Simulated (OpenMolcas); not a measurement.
# SiN2H4F (SMILES N[Si](N)F), step by step, part 3 of 4

OpenMolcas 26.06. The steps go on from the part before.

## 5. An energy scan at SC-NEVPT2(3,3)/ANO-R1 (sfX2C, RICD fitting, pt2 variant SC-NEVPT2) (run 4)

step4.inp reads:

```
>>> COPY $CurrDir/step2.RasOrb $Project.RasOrb
>>> ForEach K in (1, 2, 3, 4, 5, 6, 7, 8, 9)
&GATEWAY
Coord = $CurrDir/point$K.xyz
Basis = ANO-R1
Group = NoSym
RICD
&SEWARD
&RASSCF
FileOrb = $Project.RasOrb
Spin = 2
Nactel = 3 0 0
Inactive = 19
Ras2 = 3
OrbListing = Nothing
&CASPT2
SC-NEVPT2
Frozen = 8
>>> EndDo
```

On the command line:

```sh
$ export MOLCAS_MEM=1860
$ pymolcas step4.inp > step4.log
```

The program printed:

```text
--- Start Module: gateway ---

                                              &GATEWAY

                       available to each process: 1.9 GB of memory, 1 thread

++    Symmetry information:
      ---------------------

                    Character Table for C1

                             E
                    a        1  x, y, xy, Rz, z, xz, Ry, yz, Rx, I
--

++    Basis set information:
      ----------------------

      Basis set label: N.ANO-R...3S2P1D.

      Electronic valence basis set:
      ------------------
      Associated Effective Charge   7.000000 au
      Associated Actual Charge      7.000000 au
      Nuclear Model: Finite nucleus - Gaussian distribution
        Gaussian exponent, Xi/bohr**(-2):  6.28656E+08

      Shell  nPrim  nBasis  Cartesian Spherical Contaminant
         s      13       3        X
         p       8       2        X
         d       4       1                 X

      Basis set label: SI.ANO-R...4S3P1D.

      Electronic valence basis set:
      ------------------
      Associated Effective Charge  14.000000 au
      Associated Actual Charge     14.000000 au
      Nuclear Model: Finite nucleus - Gaussian distribution
        Gaussian exponent, Xi/bohr**(-2):  4.34677E+08

      Shell  nPrim  nBasis  Cartesian Spherical Contaminant
         s      16       4        X
         p      11       3        X
         d       7       1                 X

      Basis set label: N.ANO-R...3S2P1D.

      Electronic valence basis set:
      ------------------
      Associated Effective Charge   7.000000 au
      Associated Actual Charge      7.000000 au
      Nuclear Model: Finite nucleus - Gaussian distribution
        Gaussian exponent, Xi/bohr**(-2):  6.28656E+08

      Shell  nPrim  nBasis  Cartesian Spherical Contaminant
         s      13       3        X
         p       8       2        X
         d       4       1                 X

      Basis set label: F.ANO-R...3S2P1D.

      Electronic valence basis set:
      ------------------
      Associated Effective Charge   9.000000 au
      Associated Actual Charge      9.000000 au
      Nuclear Model: Finite nucleus - Gaussian distribution
        Gaussian exponent, Xi/bohr**(-2):  5.35469E+08

      Shell  nPrim  nBasis  Cartesian Spherical Contaminant
         s      13       3        X
         p       8       2        X
         d       4       1                 X

      Basis set label: H.ANO-R...2S1P.

      Electronic valence basis set:
      ------------------
      Associated Effective Charge   1.000000 au
      Associated Actual Charge      1.000000 au
      Nuclear Model: Finite nucleus - Gaussian distribution
        Gaussian exponent, Xi/bohr**(-2):  2.12482E+09

      Shell  nPrim  nBasis  Cartesian Spherical Contaminant
         s       7       2        X
         p       4       1        X
--

++    Molecular structure info:
      -------------------------

                    ************************************************
                    **** Cartesian Coordinates / bohr, angstrom ****
                    ************************************************

     Center  Label                x              y              z                     x              y              z
        1      N1              -1.288621       1.750742      -0.721883             -0.681909       0.926453      -0.382004
        2      SI2              0.977366      -0.039117      -1.098498              0.517200      -0.020700      -0.581300
        3      N3               1.474553      -1.499120       1.720974              0.780300      -0.793300       0.910700
[... 4 lines of this table left out ...]
        8      H8               0.020976      -2.158634       2.765047              0.011100      -1.142300       1.463200

                    ***************************************
                    *    InterNuclear Distances / bohr    *
                    ***************************************

               1 N1            2 SI2           3 N3            4 F4            5 H5            6 H6
    1 N1       0.000000
    2 SI2      2.912067        0.000000
    3 N3       4.915718        3.213755        0.000000
    4 F4       4.676319        3.045205        5.307162        0.000000
    5 H5       1.904794        4.187539        6.672433        4.935891        0.000000
    6 H6       1.904322        4.183812        5.427798        6.485084        3.147968        0.000000
    7 H7       6.666919        4.511340        1.900038        6.308774        8.382266        7.121402
    8 H8       5.399718        4.509325        1.907337        6.164041        7.116387        5.806034

               7 H7            8 H8
    7 H7       0.000000
    8 H8       3.168607        0.000000

                    *******************************************
                    *    InterNuclear Distances / angstrom    *
                    *******************************************

               1 N1            2 SI2           3 N3            4 F4            5 H5            6 H6
    1 N1       0.000000
    2 SI2      1.541000        0.000000
    3 N3       2.601286        1.700646        0.000000
    4 F4       2.474601        1.611453        2.808429        0.000000
    5 H5       1.007974        2.215950        3.530899        2.611961        0.000000
    6 H6       1.007724        2.213978        2.872267        3.431759        1.665833        0.000000
    7 H7       3.527982        2.387298        1.005457        3.338459        4.435704        3.768483
    8 H8       2.857408        2.386232        1.009320        3.261870        3.765830        3.072421

[... 139 lines left out ...]
                                         RASSCF iterations: Energy and convergence statistics
[... 22 lines left out ...]
      conf/sym  111     Coeff  Weight
[... 24 lines left out ...]
      Final state energy(ies):
[... 102 lines left out ...]
      Spin density orbitals for root   1 are written to the SPDORB.1 file
[... 93 lines left out ...]
      Reference energy:        -500.5102051656
[... 16 lines left out ...]
      Total energy:            -501.1092197654
[... 306 lines left out ...]
      Convergence after 15 iterations
[... 16 lines left out ...]
      Natural orbitals and occupation numbers for root  1
[... 23 lines left out ...]
::    RASSCF root number  1 Total energy:   -500.53421301
[... 111 lines left out ...]
 ###    WARNING: User changed nr of frozen orbitals.                         ###
[... 84 lines left out ...]
      Total energy:            -501.1341789686
[... 15 lines left out ...]
      Reference weight:           0.85615
[... 312 lines left out ...]
      Note: transformation to natural orbitals
[... 12 lines left out ...]
      *                                                    Final results                                                     *
[... 20 lines left out ...]
      Von Neumann Entropy (Root   1) =  0.58431
[... 155 lines left out ...]
      Imaginary shift                            0.00
[... 40 lines left out ...]
      Reference weight:           0.85372
[... 27 lines left out ...]
::    SC-NEVPT2 Root  1     Total energy:   -501.12296051
[... 301 lines left out ...]
      printout of CI-coefficients larger than  0.05 for root  1
[... 13 lines left out ...]
++    Final optimization conditions:
[... 46 lines left out ...]
      Dipole Moment (debye):
[... 144 lines left out ...]
 Compute H0 matrices for state    1
[... 29 lines left out ...]
  FINAL SC-NEVPT2 RESULT:
[... 233 lines left out ...]
      Nuclear repulsion energy =  158.51026540
[... 89 lines left out ...]
      energy=    -500.436085
[... 19 lines left out ...]
      RASSCF energy for state  1                   -500.43608462
[... 111 lines left out ...]
      Natural orbitals for root   1 are written to the RASORB.1 file
[... 92 lines left out ...]
  FINAL PC-NEVPT2 RESULT:
[... 15 lines left out ...]
      Reference energy:        -500.4360846165
[... 299 lines left out ...]
                                         RASSCF iterations: Energy and convergence statistics
[... 22 lines left out ...]
      conf/sym  111     Coeff  Weight
[... 24 lines left out ...]
      Final state energy(ies):
[... 102 lines left out ...]
      Spin density orbitals for root   1 are written to the SPDORB.1 file
[... 93 lines left out ...]
      Reference energy:        -500.4273995479
[... 16 lines left out ...]
      Total energy:            -501.0067197943
[... 306 lines left out ...]
      Convergence after 15 iterations
[... 16 lines left out ...]
      Natural orbitals and occupation numbers for root  1
[... 23 lines left out ...]
::    RASSCF root number  1 Total energy:   -500.42997300
[... 111 lines left out ...]
 ###    WARNING: User changed nr of frozen orbitals.                         ###
[... 84 lines left out ...]
      Total energy:            -501.0062302008
[... 15 lines left out ...]
      Reference weight:           0.85926
[... 312 lines left out ...]
      Note: transformation to natural orbitals
[... 12 lines left out ...]
      *                                                    Final results                                                     *
[... 20 lines left out ...]
      Von Neumann Entropy (Root   1) =  0.80874
[... 156 lines left out ...]
      Imaginary shift                            0.00
[... 40 lines left out ...]
      Reference weight:           0.85945
[... 27 lines left out ...]
::    SC-NEVPT2 Root  1     Total energy:   -501.00586956
[... 301 lines left out ...]
      printout of CI-coefficients larger than  0.05 for root  1
[... 12 lines left out ...]
++    Final optimization conditions:
[... 46 lines left out ...]
      Dipole Moment (debye):
[... 11 lines left out ...]
      Mulliken spin population analysis for root number:  1
      ---------------------------------------------------

++    Molecular charges:
      ------------------

      Mulliken spin population per centre
      ---------------------------

                N1      SI2     N3      F4      H5      H6      H7      H8
      Total    0.9715  0.0000  0.0000  0.0000  0.0142  0.0143 -0.0000  0.0000

      Total electronic spin=    1.000000
--

      LoProp population analysis for root number:  1
      -----------------------------------------------

++    LoProp analysis:
      ----------------

++    Static properties:
      ------------------

      LoProp Charges per center

                   N1       SI2      N3       F4       H5       H6       H7       H8
      Nuclear      7.0000  14.0000   7.0000   9.0000   1.0000   1.0000   1.0000   1.0000
      Electronic  -7.6879 -13.2095  -7.9736  -9.4888  -0.6556  -0.6563  -0.6619  -0.6664

      Total       -0.6879   0.7905  -0.9736  -0.4888   0.3444   0.3437   0.3381   0.3336
--

      Natural Bond Order analysis for root number:  1

++    Natural Bond Order analysis
      ---------------------------
      Based on LoProp computed density
      -------------------------------------------------------------------------------------
      Atom A       Atom B       Bond Order
      -------------------------------------------------------------------------------------
      NBO located      0.998 non-bonded electrons on atom N1
      NBO located      0.995 non-bonded electrons on atom SI2
      NBO located      0.997 non-bonded electrons on atom SI2
      NBO located      1.000 non-bonded electrons on atom SI2
      NBO located      0.999 non-bonded electrons on atom SI2
      NBO located      1.000 non-bonded electrons on atom SI2
      NBO located      0.996 non-bonded electrons on atom N3
      NBO located      0.903 non-bonded electrons on atom N3
      NBO located      1.000 non-bonded electrons on atom F4
      NBO located      1.011 non-bonded electrons on atom F4
      The remaining   12.883 electrons are to be considered as diffuse
--

--

      Average orbitals are written to the RASORB file
      Natural orbitals for root   1 are written to the RASORB.1 file
      Spin density orbitals for root   1 are written to the SPDORB.1 file

--- Stop Module: rasscf /rc=_RC_ALL_IS_WELL_ ---
--- Module rasscf spent 2 seconds ---

--- Start Module: caspt2 ---

                                              &CASPT2

                       available to each process: 1.9 GB of memory, 1 thread

 ###############################################################################
 ###    WARNING: User changed nr of frozen orbitals.                         ###
 ###############################################################################

++    Wave function specifications:
      -----------------------------

      Number of closed shell electrons          22
      Number of electrons in active shells       3
      Max number of holes in RAS1 space          0
      Max number of electrons in RAS3 space      0
      Number of inactive orbitals               11
      Number of active orbitals                  3
      Number of secondary orbitals              58
      Spin quantum number                      0.5
      State symmetry                             1
      Number of CSFs                             8
      Number of CASSCF root(s) available         1
      NEVPT2 state passed to geometry opt.       1
      A file JOBMIX will be created
      This is a CASSCF or RASSCF reference function
--

++    Orbital specifications:
      -----------------------

      Symmetry species                           1
                                                 a
      Frozen orbitals                            8
      Inactive orbitals                         11
      Active orbitals                            3
      Secondary orbitals                        58
      Deleted orbitals                           0
      Number of basis functions                 80
--

++    NEVPT2 specifications:
      ----------------------

      Type of calculation                        SS-NEVPT2
      Internal contraction for energies          partially and strongly contracted
                                                 (PC-NEVPT2 and SC-NEVPT2)
      Denominator threshold for SC-NEVPT2        1.00E-09
      Fock operator                              state-specific
      0th-order Hamiltonian                      DYALL
      IPEA shift                                 0.00
      Real shift                                 0.00
      Imaginary shift                            0.00
      The input orbitals will be transformed to quasi-canonical
--

--------------------------------------------------------------------------------
 Estimated memory requirements:
  POLY3 :                   250248
  RHS:                      496588
  SIGMA :                   475852
  PRPCTL:                        0
 Available workspace:    232485872

++ NEVPT2 computation for group   1

********************************************************************************
 Multi-State initialization phase begins for group   1
--------------------------------------------------------------------------------
********************************************************************************
 Compute H0 matrices for state    1
--------------------------------------------------------------------------------
--------------------------------------------------------------------------------
 H0 matrices have been computed.

********************************************************************************
  NEVPT2 EQUATION SOLUTION
--------------------------------------------------------------------------------

  Total nr of NEVPT2 parameters:
   Before reduction:      365040
   After  reduction:      355277

 Variance of |WF0>:       2.4375948703
-----------------------------------------------------------------------------------------------------------------------------

  FINAL PC-NEVPT2 RESULT:

      Reference energy:        -500.4303059579
      E2 (Non-variational):      -0.5748515365
      E2 (Variational):          -0.5748515365
      Total energy:            -501.0051574944
      Residual norm:              0.0000000000
      Reference weight:           0.85951

      Contributions to the PC-NEVPT2 correlation energy
      Active & Virtual Only:         -0.0065797643
      One Inactive Excited:          -0.0659568349
      Two Inactive Excited:          -0.5023149373

  FINAL SC-NEVPT2 RESULT:

      Reference energy:        -500.4303059579
      E2 (Non-variational):      -0.5748382172
      E2 (Variational):          -0.5748382172
      Total energy:            -501.0051441750
      Residual norm:              0.0000000000
      Reference weight:           0.85953

      Contributions to the SC-NEVPT2 correlation energy
      Active & Virtual only:         -0.0065797797
      One Inactive Excited:          -0.0659441025
      Two Inactive Excited:          -0.5023143350

   (Skip denominator check etc. with SC-NEVPT2 wavefunction)

   (Skipping property calculation,
    use PROP keyword to activate)
--

  Total SC-NEVPT2 energies:
::    SC-NEVPT2 Root  1     Total energy:   -501.00514418

  A NEW JOBIPH FILE NAMED 'JOBMIX' IS PREPARED.
********************************************************************************
--- Stop Module: caspt2 /rc=_RC_ALL_IS_WELL_ ---

>>> END FOREACH

.##################.
.# Happy landing! #.
.##################.

    Timing: Wall=65.06 User=59.97 System=4.96
```

Run time: 66 s. Hardware: 1 thread of Intel Xeon Platinum 8375C at 2.90GHz (Ice Lake), shared host; peak memory 0.087 GiB.

The scan, from its lowest point:

```
Si2–N1 (Å)  energy (kJ/mol)
     1.541             63.8
     1.712              0.0
     1.883             27.7
     2.140            129.3
     2.482            270.8
     2.910            332.9
     3.424            334.3
     4.109            335.2
     5.136            337.1
```

[end of part 3 of 4]
